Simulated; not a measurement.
# CdPtF3: a trial structure relaxed, part 3 of 3

Aim: relax a trial structure of CdPtF3 and see where it ends.

DFT PBE, scalar-relativistic, plane waves, PAW.

## Step 6: Relaxation on the finer mesh

The end of the coarse run is made exact in the group found at a tolerance of 0.06 Å and reduced to its primitive cell.

input.yaml reads:

```yaml
crystal:
  lattice:
    - [4.6004207748, 0.0, 0.0]
    - [0.0, 4.6004207748, 0.0]
    - [0.0, 0.0, 3.9644889221]
  atoms:
    - { symbol: Cd, position: [0.5, 0.5, 0.5] }
    - { symbol: Pt, position: [0.0, 0.0, 0.0] }
    - { symbol: F, position: [0.0, 0.5, 0.0] }
    - { symbol: F, position: [0.5, 0.0, 0.0] }
    - { symbol: F, position: [0.5, 0.5, 0.0] }
basis:
  ecutwfc: 420
kpoints:
  mp_grid: { grid: [8, 8, 10] }
hamiltonian:
  xc: pbe
scf:
  occupations: { method: gaussian, width: 0.1 }
output:
  forces: true
  stress: true
  eigenvalues: true
relax:
  adjacent_minimum: "off"
  f_tol: 0.01
  max_steps: 80
  cell: { stress_tol: 0.05 }
```

Command:

```console
$ dft run input.yaml --threads 1 --pin off --max-ram 2560MiB --backend cpu --events-out ev --progress --plain --runs-dir out
```

The program printed:

```text
Warning: RAYON_NUM_THREADS=1 ignored (pool sized by the plan → 1); use --threads N
[... 10 set-up lines as earlier in the session ...]
Crystal: 5 atoms, lattice volume = 83.904 Å³
Basis set: ecut = 420 eV, 1661 PW (Γ), exchange–correlation on 64×64×54 points (8 copies of the dense FFT grid, shifted against one another)
Bands: 36, of which v1, the nominal top of the filled ones, is band 30 counted from 1 (29 counted from 0)
[... 1 set-up line as earlier in the session ...]
Space group: P4/mmm (ITA 123), of the structure as read, at distance tolerance 4.4e-5 Å
k-points: 90 of 640
[... 10 set-up lines as earlier in the session ...]
SCF iter   1: F=—  HF=-23197.531522 eV  |F-HF|=—  |Δ(HF+E_count)|=         —  Δρ=1.38e-2  dr2=2.90e-1  ethr=1.77e-3  ⟨swp⟩=5.7  Hψ=11963  notcnv=0  defer=2
preconditioner: auto → LDOS  [metal: Δε(μ)=0.024 eV  Ē_g=12.190 eV  σ=0.100 eV  W_gap=0.13  n_scr=26 (ndim 8)  ℏωp=26.6 eV  f_vac=0.134  D(μ)=1.94/eV (n_scr^D=10)  β→1.0]
SCF iter   2: F=—  HF=-23197.480336 eV  |F-HF|=—  |Δ(HF+E_count)|=   5.12e-2  Δρ=1.38e-2  dr2=9.55e-2  ethr=4.91e-4  ⟨swp⟩=2.1  Hψ=6344  notcnv=0  defer=144
SCF iter   3: F=—  HF=-23197.460449 eV  |F-HF|=—  |Δ(HF+E_count)|=   1.99e-2  Δρ=4.03e-3  dr2=1.13e-2  ethr=1.62e-4  ⟨swp⟩=2.0  Hψ=6104  notcnv=0  defer=137
SCF iter   4: F=—  HF=-23197.458317 eV  |F-HF|=—  |Δ(HF+E_count)|=   2.13e-3  Δρ=9.16e-4  dr2=7.43e-4  ethr=1.91e-5  ⟨swp⟩=2.1  Hψ=4778  notcnv=0  defer=137
SCF iter   5: F=—  HF=-23197.458295 eV  |F-HF|=—  |Δ(HF+E_count)|=   2.28e-5  Δρ=4.10e-4  dr2=8.34e-5  ethr=1.26e-6  ⟨swp⟩=2.0  Hψ=3988  notcnv=0  defer=137
SCF iter   6: F=—  HF=-23197.458211 eV  |F-HF|=—  |Δ(HF+E_count)|=   8.38e-5  Δρ=6.15e-5  dr2=1.88e-6  ethr=1.41e-7  ⟨swp⟩=2.0  Hψ=4905  notcnv=0  defer=137
SCF iter   7: F=-23197.458212 eV  HF=-23197.458212 eV  |F-HF|=2.28e-8  |Δ(HF+E_count)|=   1.47e-6  Δρ=1.55e-5  dr2=9.37e-8  ethr=1.69e-10  ⟨swp⟩=8.0  Hψ=15020  notcnv=0
SCF 1 converged in 7 iterations: F = -23197.458212 eV  dr2 = 9.37e-8
relax step   1: F+E_penalty+E_count = -23197.45821241 eV  Δ(F+E_penalty+E_count) = +0.000e0 eV  max|allowed force component| = 3.503e-29 eV/Å  Δτ_max = 0.0000 Å  P = +0.303 GPa  Ω = 83.904 Å³  (7 SCF iters, dr2 threshold 1.00e-7 eV, accepted)
Crystal: 5 atoms, lattice volume = 84.443 Å³
Basis set: ecut = 420 eV, 1677 PW (Γ), exchange–correlation on 64×64×54 points (8 copies of the dense FFT grid, shifted against one another)
[... 2 set-up lines as earlier in the session ...]
iter 1 solved again at ethr=1.89e-6 eV; its pass at ethr=3.10e-3 eV (dr2=1.12e-3 eV) is discarded
SCF iter   1: F=—  HF=-23197.459886 eV  |F-HF|=—  |Δ(HF+E_count)|=         —  Δρ=1.14e-3  dr2=1.14e-3  ethr=1.89e-6  ⟨swp⟩=1.5  Hψ=14257  notcnv=0
preconditioner: auto → LDOS  [metal: Δε(μ)=0.009 eV  Ē_g=12.275 eV  σ=0.100 eV  W_gap=0.05  n_scr=26 (ndim 8)  ℏωp=26.5 eV  f_vac=0.129  D(μ)=2.11/eV (n_scr^D=18)  β→1.0]
SCF iter   2: F=—  HF=-23197.459738 eV  |F-HF|=—  |Δ(HF+E_count)|=   1.48e-4  Δρ=1.08e-3  dr2=6.48e-4  ethr=1.89e-6  ⟨swp⟩=2.0  Hψ=5433  notcnv=0
SCF iter   3: F=—  HF=-23197.459560 eV  |F-HF|=—  |Δ(HF+E_count)|=   1.78e-4  Δρ=2.76e-4  dr2=4.57e-5  ethr=1.10e-6  ⟨swp⟩=2.0  Hψ=5350  notcnv=0
SCF iter   4: F=—  HF=-23197.459502 eV  |F-HF|=—  |Δ(HF+E_count)|=   5.78e-5  Δρ=7.18e-5  dr2=3.74e-6  ethr=7.75e-8  ⟨swp⟩=2.0  Hψ=5341  notcnv=0
SCF iter   5: F=-23197.459502 eV  HF=-23197.459502 eV  |F-HF|=5.06e-8  |Δ(HF+E_count)|=   2.03e-7  Δρ=2.52e-5  dr2=3.44e-7  ethr=8.47e-10  ⟨swp⟩=2.9  Hψ=11211  notcnv=0
SCF 2 converged in 5 iterations: F = -23197.459502 eV  dr2 = 3.44e-7
relax step   2: F+E_penalty+E_count = -23197.45950159 eV  Δ(F+E_penalty+E_count) = -1.289e-3 eV  max|allowed force component| = 4.575e-30 eV/Å  Δτ_max = 0.0000 Å  P = -0.060 GPa  Ω = 84.443 Å³  energy of the carried Pulay correction = -1.605e-3 eV  (5 SCF iters, dr2 threshold 5.00e-7 eV, accepted)
Crystal: 5 atoms, lattice volume = 84.386 Å³
iter 1 solved again at ethr=2.30e-7 eV; its pass at ethr=3.10e-3 eV (dr2=1.36e-4 eV) is discarded
SCF iter   1: F=—  HF=-23197.460004 eV  |F-HF|=—  |Δ(HF+E_count)|=         —  Δρ=3.41e-4  dr2=3.44e-5  ethr=2.30e-7  ⟨swp⟩=2.0  Hψ=13814  notcnv=0
preconditioner: auto → LDOS  [metal: Δε(μ)=0.007 eV  Ē_g=12.284 eV  σ=0.100 eV  W_gap=0.04  n_scr=26 (ndim 8)  ℏωp=26.5 eV  f_vac=0.129  D(μ)=2.11/eV (n_scr^D=18)  β→1.0]
SCF iter   2: F=—  HF=-23197.459953 eV  |F-HF|=—  |Δ(HF+E_count)|=   5.15e-5  Δρ=2.18e-4  dr2=2.20e-5  ethr=5.84e-8  ⟨swp⟩=2.0  Hψ=5543  notcnv=0
SCF iter   3: F=—  HF=-23197.459948 eV  |F-HF|=—  |Δ(HF+E_count)|=   5.05e-6  Δρ=7.55e-5  dr2=2.74e-6  ethr=3.73e-8  ⟨swp⟩=2.0  Hψ=4810  notcnv=0
SCF iter   4: F=-23197.459947 eV  HF=-23197.459947 eV  |F-HF|=6.03e-8  |Δ(HF+E_count)|=   5.01e-7  Δρ=1.73e-5  dr2=1.20e-7  ethr=8.47e-10  ⟨swp⟩=3.0  Hψ=11398  notcnv=0
SCF 3 converged in 4 iterations: F = -23197.459947 eV  dr2 = 1.20e-7
relax step   3: F+E_penalty+E_count = -23197.45994704 eV  Δ(F+E_penalty+E_count) = -4.454e-4 eV  max|allowed force component| = 4.891e-29 eV/Å  Δτ_max = 0.0000 Å  P = +0.064 GPa  Ω = 84.386 Å³  energy of the carried Pulay correction = -1.466e-3 eV  (4 SCF iters, dr2 threshold 5.00e-7 eV, accepted)
Crystal: 5 atoms, lattice volume = 84.452 Å³
iter 1 solved again at ethr=2.12e-8 eV; its pass at ethr=3.10e-3 eV (dr2=1.25e-5 eV) is discarded
SCF iter   1: F=—  HF=-23197.459829 eV  |F-HF|=—  |Δ(HF+E_count)|=         —  Δρ=9.89e-5  dr2=1.04e-5  ethr=2.12e-8  ⟨swp⟩=2.0  Hψ=13813  notcnv=0
preconditioner: auto → LDOS  [metal: Δε(μ)=0.007 eV  Ē_g=12.279 eV  σ=0.100 eV  W_gap=0.04  n_scr=26 (ndim 8)  ℏωp=26.5 eV  f_vac=0.129  D(μ)=2.11/eV (n_scr^D=18)  β→1.0]
SCF iter   2: F=—  HF=-23197.459778 eV  |F-HF|=—  |Δ(HF+E_count)|=   5.11e-5  Δρ=1.03e-4  dr2=5.37e-6  ethr=1.77e-8  ⟨swp⟩=2.0  Hψ=5637  notcnv=0
SCF iter   3: F=—  HF=-23197.459777 eV  |F-HF|=—  |Δ(HF+E_count)|=   1.23e-6  Δρ=2.45e-5  dr2=3.94e-7  ethr=9.10e-9  ⟨swp⟩=2.0  Hψ=5265  notcnv=0
SCF iter   4: F=—  HF=-23197.459777 eV  |F-HF|=—  |Δ(HF+E_count)|=   3.35e-8  Δρ=8.93e-6  dr2=5.87e-8  ethr=6.67e-10  ⟨swp⟩=2.0  Hψ=5131  notcnv=0
SCF iter   5: F=-23197.459777 eV  HF=-23197.459777 eV  |F-HF|=1.27e-9  |Δ(HF+E_count)|=   6.33e-9  Δρ=3.13e-6  dr2=3.76e-9  ethr=6.55e-11  ⟨swp⟩=4.0  Hψ=9976  notcnv=0
SCF 4 converged in 5 iterations: F = -23197.459777 eV  dr2 = 3.76e-9
relax step   4: F+E_penalty+E_count = -23197.45977666 eV  Δ(F+E_penalty+E_count) = +1.704e-4 eV  max|allowed force component| = 7.258e-30 eV/Å  Δτ_max = 0.0000 Å  P = -0.003 GPa  Ω = 84.452 Å³  energy of the carried Pulay correction = -1.655e-3 eV  (5 SCF iters, dr2 threshold 3.86e-8 eV, accepted)
Initial wavefunctions: pseudopotential atomic-orbital guess (no wavefunctions were taken with the density)
iter 1 solved again at ethr=1.51e-7 eV; its pass at ethr=3.10e-3 eV (dr2=8.93e-5 eV) is discarded
SCF iter   1: F=—  HF=-23197.461515 eV  |F-HF|=—  |Δ(HF+E_count)|=         —  Δρ=1.08e-4  dr2=1.10e-6  ethr=1.51e-7  ⟨swp⟩=2.9  Hψ=19602  notcnv=0
preconditioner: auto → LDOS  [metal: Δε(μ)=0.008 eV  Ē_g=12.279 eV  σ=0.100 eV  W_gap=0.04  n_scr=26 (ndim 8)  ℏωp=26.5 eV  f_vac=0.129  D(μ)=2.11/eV (n_scr^D=18)  β→1.0]
SCF iter   2: F=—  HF=-23197.461553 eV  |F-HF|=—  |Δ(HF+E_count)|=   3.83e-5  Δρ=5.47e-5  dr2=1.19e-6  ethr=1.86e-9  ⟨swp⟩=3.0  Hψ=6035  notcnv=0
SCF iter   3: F=—  HF=-23197.461552 eV  |F-HF|=—  |Δ(HF+E_count)|=   5.04e-7  Δρ=1.61e-5  dr2=8.59e-8  ethr=1.86e-9  ⟨swp⟩=2.0  Hψ=4798  notcnv=0
SCF iter   4: F=—  HF=-23197.461553 eV  |F-HF|=—  |Δ(HF+E_count)|=   3.63e-7  Δρ=5.39e-6  dr2=9.36e-9  ethr=1.46e-10  ⟨swp⟩=2.0  Hψ=4817  notcnv=0
SCF iter   5: F=—  HF=-23197.461553 eV  |F-HF|=—  |Δ(HF+E_count)|=   2.93e-8  Δρ=2.01e-6  dr2=1.87e-9  ethr=1.59e-11  ⟨swp⟩=2.0  Hψ=5078  notcnv=0
SCF iter   6: F=-23197.461553 eV  HF=-23197.461553 eV  |F-HF|=3.64e-12  |Δ(HF+E_count)|=   1.69e-9  Δρ=2.62e-7  dr2=3.11e-11  ethr=1.00e-12  ⟨swp⟩=3.9  Hψ=13657  notcnv=0
SCF 5 converged in 6 iterations: F = -23197.461553 eV  dr2 = 3.11e-11
relax step   5: F+E_penalty+E_count = -23197.46155276 eV  Δ(F+E_penalty+E_count) = -1.776e-3 eV  max|allowed force component| = 1.215e-29 eV/Å  Δτ_max = 0.0000 Å  P = +0.038 GPa  Ω = 84.452 Å³  stress off target by 5.93e-2 GPa  SCF on the basis re-selected at this cell (its energy is not comparable with the rows above)  (6 SCF iters)
basis re-selected at this cell: Δ(F+E_penalty+E_count) = -1.776e-3 eV, ΔP = +0.041 GPa vs the last step (what re-selecting the basis moved, of the pressure what is left beyond the Pulay correction that the steps carried, after the strain that the cell walked since its last selection, with what the two solves' SCF thresholds leave and, on support functions, any second-order correction that the steps lacked; it is no measure of the basis error at this ecutwfc). This SCF's stress stands 5.93e-2 GPa from its target on what of the cell is left free (relax.cell.stress_tol is 5.00e-2 GPa) and its largest allowed force component is 1.21e-29 eV/Å (relax.f_tol is 1.00e-2 eV/Å): not within both, so this SCF does not close the relaxation
Crystal: 5 atoms, lattice volume = 84.505 Å³
iter 1 solved again at ethr=2.57e-8 eV; its pass at ethr=3.10e-3 eV (dr2=1.52e-5 eV) is discarded
SCF iter   1: F=—  HF=-23197.461452 eV  |F-HF|=—  |Δ(HF+E_count)|=         —  Δρ=1.07e-4  dr2=1.07e-5  ethr=2.57e-8  ⟨swp⟩=2.0  Hψ=13810  notcnv=0
preconditioner: auto → LDOS  [metal: Δε(μ)=0.006 eV  Ē_g=12.276 eV  σ=0.100 eV  W_gap=0.03  n_scr=26 (ndim 8)  ℏωp=26.5 eV  f_vac=0.130  D(μ)=2.11/eV (n_scr^D=18)  β→1.0]
SCF iter   2: F=—  HF=-23197.461407 eV  |F-HF|=—  |Δ(HF+E_count)|=   4.55e-5  Δρ=1.14e-4  dr2=6.65e-6  ethr=1.81e-8  ⟨swp⟩=2.0  Hψ=5669  notcnv=0
SCF iter   3: F=—  HF=-23197.461406 eV  |F-HF|=—  |Δ(HF+E_count)|=   3.02e-7  Δρ=2.47e-5  dr2=3.62e-7  ethr=1.13e-8  ⟨swp⟩=2.0  Hψ=5347  notcnv=0
SCF iter   4: F=—  HF=-23197.461406 eV  |F-HF|=—  |Δ(HF+E_count)|=   2.27e-8  Δρ=8.47e-6  dr2=4.85e-8  ethr=6.14e-10  ⟨swp⟩=2.0  Hψ=4780  notcnv=0
SCF iter   5: F=-23197.461406 eV  HF=-23197.461406 eV  |F-HF|=8.37e-10  |Δ(HF+E_count)|=   2.74e-9  Δρ=2.65e-6  dr2=2.88e-9  ethr=1.49e-11  ⟨swp⟩=4.0  Hψ=10423  notcnv=0
SCF 6 converged in 5 iterations: F = -23197.461406 eV  dr2 = 2.88e-9
relax step   6: F+E_penalty+E_count = -23197.46140630 eV  Δ(F+E_penalty+E_count) = +1.465e-4 eV  max|allowed force component| = 6.225e-28 eV/Å  Δτ_max = 0.0000 Å  P = +0.002 GPa  Ω = 84.505 Å³  energy of the carried Pulay correction = -1.582e-4 eV  (5 SCF iters, dr2 threshold 8.80e-9 eV, accepted)
iter 1 solved again at ethr=1.42e-7 eV; its pass at ethr=3.10e-3 eV (dr2=8.38e-5 eV) is discarded
SCF iter   1: F=—  HF=-23197.461607 eV  |F-HF|=—  |Δ(HF+E_count)|=         —  Δρ=2.75e-5  dr2=1.54e-7  ethr=1.42e-7  ⟨swp⟩=2.9  Hψ=19606  notcnv=0
preconditioner: auto → LDOS  [metal: Δε(μ)=0.006 eV  Ē_g=12.276 eV  σ=0.100 eV  W_gap=0.04  n_scr=26 (ndim 8)  ℏωp=26.5 eV  f_vac=0.129  D(μ)=2.11/eV (n_scr^D=18)  β→1.0]
SCF iter   2: F=—  HF=-23197.461568 eV  |F-HF|=—  |Δ(HF+E_count)|=   3.96e-5  Δρ=2.81e-5  dr2=2.01e-7  ethr=2.61e-10  ⟨swp⟩=3.0  Hψ=7576  notcnv=0
SCF iter   3: F=—  HF=-23197.461568 eV  |F-HF|=—  |Δ(HF+E_count)|=   1.37e-7  Δρ=1.30e-5  dr2=3.66e-8  ethr=2.61e-10  ⟨swp⟩=2.0  Hψ=5078  notcnv=0
SCF iter   4: F=—  HF=-23197.461568 eV  |F-HF|=—  |Δ(HF+E_count)|=   3.13e-8  Δρ=1.01e-5  dr2=2.15e-8  ethr=6.20e-11  ⟨swp⟩=1.8  Hψ=3452  notcnv=0
SCF iter   5: F=—  HF=-23197.461568 eV  |F-HF|=—  |Δ(HF+E_count)|=   3.18e-8  Δρ=4.65e-6  dr2=4.48e-9  ethr=3.65e-11  ⟨swp⟩=2.0  Hψ=5850  notcnv=0
SCF iter   6: F=—  HF=-23197.461568 eV  |F-HF|=—  |Δ(HF+E_count)|=   3.67e-9  Δρ=3.35e-6  dr2=2.33e-9  ethr=7.59e-12  ⟨swp⟩=1.0  Hψ=3240  notcnv=0
SCF iter   7: F=—  HF=-23197.461568 eV  |F-HF|=—  |Δ(HF+E_count)|=   4.43e-9  Δρ=6.59e-7  dr2=9.13e-11  ethr=3.95e-12  ⟨swp⟩=2.0  Hψ=4773  notcnv=0
SCF iter   8: F=-23197.461568 eV  HF=-23197.461568 eV  |F-HF|=7.28e-12  |Δ(HF+E_count)|=  1.86e-10  Δρ=8.27e-8  dr2=1.70e-12  ethr=1.00e-12  ⟨swp⟩=4.0  Hψ=9515  notcnv=0
SCF 7 converged in 8 iterations: F = -23197.461568 eV  dr2 = 1.70e-12
relax step   7: F+E_penalty+E_count = -23197.46156787 eV  Δ(F+E_penalty+E_count) = -1.616e-4 eV  max|allowed force component| = 6.324e-28 eV/Å  Δτ_max = 0.0000 Å  P = +0.004 GPa  Ω = 84.505 Å³  stress off target by 4.70e-3 GPa  SCF on the basis re-selected at this cell (its energy is not comparable with the rows above)  (8 SCF iters)
basis re-selected at this cell: Δ(F+E_penalty+E_count) = -1.616e-4 eV, ΔP = +0.002 GPa vs the last step (what re-selecting the basis moved, of the pressure what is left beyond the Pulay correction that the steps carried, after the strain that the cell walked since its last selection, with what the two solves' SCF thresholds leave and, on support functions, any second-order correction that the steps lacked; it is no measure of the basis error at this ecutwfc). This SCF's stress stands 4.70e-3 GPa from its target on what of the cell is left free (relax.cell.stress_tol is 5.00e-2 GPa) and its largest allowed force component is 6.32e-28 eV/Å (relax.f_tol is 1.00e-2 eV/Å): within both
SCF converged after 8 iterations
Free energy (F): -23197.461568 eV
Harris-Foulkes:  -23197.461568 eV  (|F-HF|=7.28e-12)
Internal energy: -23197.451019 eV  (E = F + TS)
E sigma→0 (E₀):  -23197.456293 eV
Entropy (-TS):   -0.010549 eV (-2.110 meV/atom)
Fermi energy:    7.526107 eV
--- Per-component energies (eV) ---
  E_band       = -947.138158
  E_kinetic    = 1755.835991
  E_local      = -7804.447492  (includes V_loc(G=0)·N_el)
  E_nonlocal   = 460.683536
  E_hartree    = 3246.016393
  E_xc         = -670.841710
  E_vxc        = -821.575552  (∫ρ·V_xc dr)
  E_paw        = -14141.029994  (= ΣΔE_a)
  E_vpaw       = -1029.673896  (= ΣTr[D̂ρ^β])
  E_aug_tail   = 0.006484  (compensation charges beyond the density's cutoff)
  E_ewald      = -6043.674228
  E_smearing   = -0.010549  (= −TS)
  E_closure    = 0.000000  (closes the sum)
  Σ components = -23197.461568   (vs F -23197.461568, Δ=0.00e0)
--- Forces (eV/Å), atoms counted from 1 ---
  atom   1  Cd    -0.00000000    -0.00000000     0.00000000
  atom   2  Pt     0.00000000     0.00000000     0.00000000
  atom   3  F     -0.00000000     0.00000000     0.00000000
  atom   4  F      0.00000000    -0.00000000    -0.00000000
  atom   5  F      0.00000000    -0.00000000    -0.00000000
  max |Σ_I F_I| component: 6.87e-28 eV/Å
--- Stress (GPa, compression-positive) ---
        0.004703      -0.000000      -0.000000
       -0.000000       0.004703      -0.000000
       -0.000000      -0.000000       0.002033
  P = ⅓ Tr σ = 0.0038 GPa (0.038 kbar)
--- Band table (eV; the first three rows and the last of 90) ---
  k-point 0: bands = ["-94.8902", "-89.2670", "-56.0202", "-56.0202", "-55.8995", "-43.7003", "-43.7003", "-43.1847", "-16.3112", "-14.7728", "-14.6229", "-0.8155", "-0.8138", "-0.7314", "-0.7314", "-0.2056", "1.2533", "1.6408", "1.6408", "3.1882", "3.1882", "3.9842", "4.0757", "5.4311", "5.7290", "5.7290", "6.2034", "6.6307", "6.6307", "6.7039", "7.0571", "10.4778", "13.5868", "13.5868", "17.0477", "17.1747"]
  k-point 1: bands = ["-94.8902", "-89.2670", "-56.0202", "-56.0202", "-55.8996", "-43.7003", "-43.7003", "-43.1849", "-16.2876", "-14.7717", "-14.6177", "-0.8200", "-0.8128", "-0.7981", "-0.7981", "-0.6751", "1.5221", "1.7349", "1.7349", "3.1969", "3.1969", "3.9897", "4.0634", "5.6641", "5.7376", "5.7376", "6.2050", "6.5967", "6.5967", "6.7062", "7.1417", "10.5741", "13.6055", "13.6055", "16.4259", "17.2785"]
  k-point 2: bands = ["-94.8902", "-89.2669", "-56.0202", "-56.0202", "-55.9000", "-43.7003", "-43.7003", "-43.1855", "-16.2252", "-14.7691", "-14.6031", "-1.4980", "-0.9533", "-0.9533", "-0.8319", "-0.8103", "1.7980", "1.9612", "1.9612", "3.2219", "3.2219", "4.0296", "4.0897", "5.7610", "5.7610", "6.1965", "6.2092", "6.5085", "6.5085", "6.7119", "7.3961", "10.8212", "13.6368", "13.6368", "15.2974", "17.5648"]
  k-point 89: bands = ["-94.8902", "-89.2669", "-56.0202", "-56.0202", "-55.9010", "-43.7009", "-43.7009", "-43.1870", "-15.7909", "-14.7727", "-14.7727", "-2.9148", "-1.1034", "-1.1034", "-0.8311", "-0.7756", "1.3989", "1.8517", "2.9445", "3.1777", "3.1777", "3.2696", "4.0295", "4.0295", "4.3729", "6.9718", "6.9718", "7.2045", "7.4573", "9.0993", "11.1417", "11.4397", "12.4901", "12.7883", "12.7883", "16.4856"]
--- Relaxed structure (5 steps of the walk, 5 accepted, 2 SCFs on fresh bases) ---
  F+E_penalty+E_count = -23197.46156787 eV   max|allowed force component| = 6.324e-28 eV/Å   (the final SCF, on the basis selected at the relaxed cell)
  cell:  # Å, volume = 84.5054 Å³
    - [4.626832486053663, 1.8973547744607391e-34, 0.0]
    - [1.8973547744607391e-34, 4.626832486053663, 0.0]
    - [0.0, 0.0, 3.9474526937324326]
  atoms:
    - { symbol: Cd, position: [0.5, 0.5, 0.5000000000000001] }
    - { symbol: Pt, position: [-3.4423503130463826e-35, -8.233840297476737e-36, 0.0] }
    - { symbol: F, position: [-1.349139671383974e-35, 0.5, 0.0] }
    - { symbol: F, position: [0.5, 2.2730959311802685e-36, 0.0] }
    - { symbol: F, position: [0.5, 0.5, 0.0] }
```

Run time: 63 s. Hardware: 1 thread of Intel Xeon 6975P-C (Granite Rapids), shared host; peak memory 0.57 GiB.

Relaxation path:

```
step  energy from step 1 (eV/cell)  largest force component (eV/Å)  pressure (GPa)  volume (Å³)
   1                        0.0000                          0.0000            0.30        83.90
   2                       -0.0013                          0.0000           -0.06        84.44
   3                       -0.0017                          0.0000            0.06        84.39
   4                       -0.0016                          0.0000            0.00        84.45
   5                       -0.0033                          0.0000            0.04        84.45
   6                       -0.0032                          0.0000            0.00        84.51
   7                       -0.0034                          0.0000            0.00        84.51
```

Step 1 is the start. Steps 5, 7 each repeat the geometry before them on a plane-wave basis chosen anew, so the energy can jump there without any move.

|  | before | after | change |
| --- | --- | --- | --- |
| a (Å) | 4.600 | 4.627 | +0.6 % |
| b (Å) | 4.600 | 4.627 | +0.6 % |
| c (Å) | 3.964 | 3.947 | -0.4 % |
| volume (Å³/atom) | 16.78 | 16.90 | +0.7 % |
| shortest distance (Å) | 1.982 | 1.974 | -0.4 % |
| space group (0.01 Å) | P4/mmm | P4/mmm | same |

The run keeps the 16 symmetry operations of the start, so it could not have lowered the symmetry.

## Step 7: A run with other settings

input.yaml reads:

```yaml
crystal:
  lattice:
    - [4.6268324861, 0.0, 0.0]
    - [0.0, 4.6268324861, 0.0]
    - [0.0, 0.0, 3.9474526937]
  atoms:
    - { symbol: CDx, position: [0.5, 0.5, 0.5] }
    - { symbol: Pt, position: [0.0, 0.0, 0.0] }
    - { symbol: F, position: [0.0, 0.5, 0.0] }
    - { symbol: F, position: [0.5, 0.0, 0.0] }
    - { symbol: F, position: [0.5, 0.5, 0.0] }
basis:
  ecutwfc: 420
kpoints:
  mp_grid: { grid: [8, 8, 10] }
hamiltonian:
  xc: pbe
scf:
  occupations: { method: gaussian, width: 0.1 }
  max_iter: 100
output:
  forces: true
  eigenvalues: true
  stress: true
```

Command:

```console
$ dft run input.yaml --threads 1 --pin off --max-ram 2560MiB --backend cpu --events-out ev --progress --plain --runs-dir out
```

The program printed:

```text
Error: YAML parse error: error: line 7 column 17: `CDx` is not an element symbol (H … Og, case-exact)
 --> <input>:7:17
  |
5 |     - [0.0, 0.0, 3.9474526937]
6 |   atoms:
7 |     - { symbol: CDx, position: [0.5, 0.5, 0.5] }
  |                 ^ `CDx` is not an element symbol (H … Og, case-exact)
8 |     - { symbol: Pt, position: [0.0, 0.0, 0.0] }
9 |     - { symbol: F, position: [0.0, 0.5, 0.0] }
  |
```

It took 0.02 s on 1 thread of Intel Xeon 6975P-C (Granite Rapids), shared host; peak memory 0.028 GiB.

## Step 8: What went wrong

The program refused the input before any cycle. The line that matters: «line 7 column 17: `CDx` is not an element symbol (H … Og, case-exact)»

An atom's symbol is no element symbol as the program reads them.

Fix: mend the symbol.

## Step 9: Results

What follows sums up all 3 parts. Changes of volume or cell count from the first structure of part 1.

```
                                                              quantity                                                                      value
                                symmetry at the end (tolerance 0.05 Å)                                               space group P4/mmm (No. 123)
                                                     conventional cell  a = 4.627 Å, b = 4.627 Å, c = 3.947 Å, α = 90.00°, β = 90.00°, γ = 90.00°
                                                                volume                                                              16.90 Å³/atom
energy over the elements (uncorrected; H, N, O, F and Cl as molecules)                                                              -0.64 eV/atom
                                                       gap on the mesh                                                               none (metal)
```

What this shows: The space group P4/mmm (No. 123) is kept, and the volume per atom shrinks by 5.1 % from the first guess. It lies below the elements, which doesn't yet make it stable: competing phases were not computed in this session. No finished test with a distortion of lower symmetry is shown, so the end may be a saddle point. The runs treat Pt without spin-orbit coupling. Some metallic runs here have no spin polarisation while others do, so their energies compare only roughly. Other magnetic orders were not searched.
